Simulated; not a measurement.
## NSe: a single point from an input written key by key

Program: the DFT code, driven from Python.

`nse.py`:
```python
import dft as az
import numpy as np
import pandas as pd

deck = {
    "crystal": {
        "periodic": [False, False, False],
        "atoms": [
            {"symbol": "Se", "position_ang": [0.0, 0.0, 0.0]},
            {"symbol": "N", "position_ang": [0.0, 0.0, 1.77]},
        ],
    },
    "magnetization": {"spin_polarized": True, "initial_magnetization": 1},
    "basis": {"gaussian": {"orbitals": "def2-SVP"}},
    "hamiltonian": {"xc": "r2scan"},
    "output": {"forces": True},
}
session = az.Session.from_dict(deck)
rep = session.plan(threads=1).execute().report

for key in ("converged", "free_energy_ev", "reference_energy_ev", "n_frozen", "n_occupied", "n_virtual"):
    print(f"{key:22s} {rep[key]}")
symbols = ["Se", "N"]

forces = np.array(rep["forces_ev_ang"])
print("largest force", round(float(np.linalg.norm(forces, axis=1).max()), 4), "eV/A, rms", round(float(np.sqrt((forces ** 2).mean())), 4))
charges = rep["charge_distribution"]
table = pd.DataFrame({"atom": symbols, "mulliken": charges["mulliken_charges_e"], "lowdin": charges["lowdin_charges_e"]})
print(table.round(3).to_string())
print("dipole (e A):", np.round(charges["dipole_moment_e_ang"], 4) + 0.0)
```

Output of `python nse.py`:
```text
converged              True
free_energy_ev         -66826.51152288495
reference_energy_ev    -66826.51152288495
n_frozen               0
n_occupied             [21, 20]
n_virtual              [25, 26]
largest force 3.4125 eV/A, rms 1.9702
  atom  mulliken  lowdin
0   Se     0.203   0.126
1    N    -0.203  -0.126
dipole (e A): [ 0.      0.     -0.3841]
```

Notes:
- Total energies depend on the basis set; only differences at equal settings carry meaning.
- The geometry is a force-field or estimated start, not a minimum of this method, and the basis set is short of its limit.
- The species is open-shell (spin multiplicity 2).
- The Löwdin charges here are taken after orthogonalising the functions within each atom; they differ from plain Löwdin charges, and their signs can be unphysical.
- The expectation value of S² is noticeably off S(S+1) in at least one run, so that state is spin-contaminated.
- The spin state was assumed, and another may lie lower.
- Finished in 6.7 s on 1 thread of Arm Neoverse V1 (shared host), peak memory 0.22 GiB.

(Lines on the test bed's own set-up are left out of the output.)
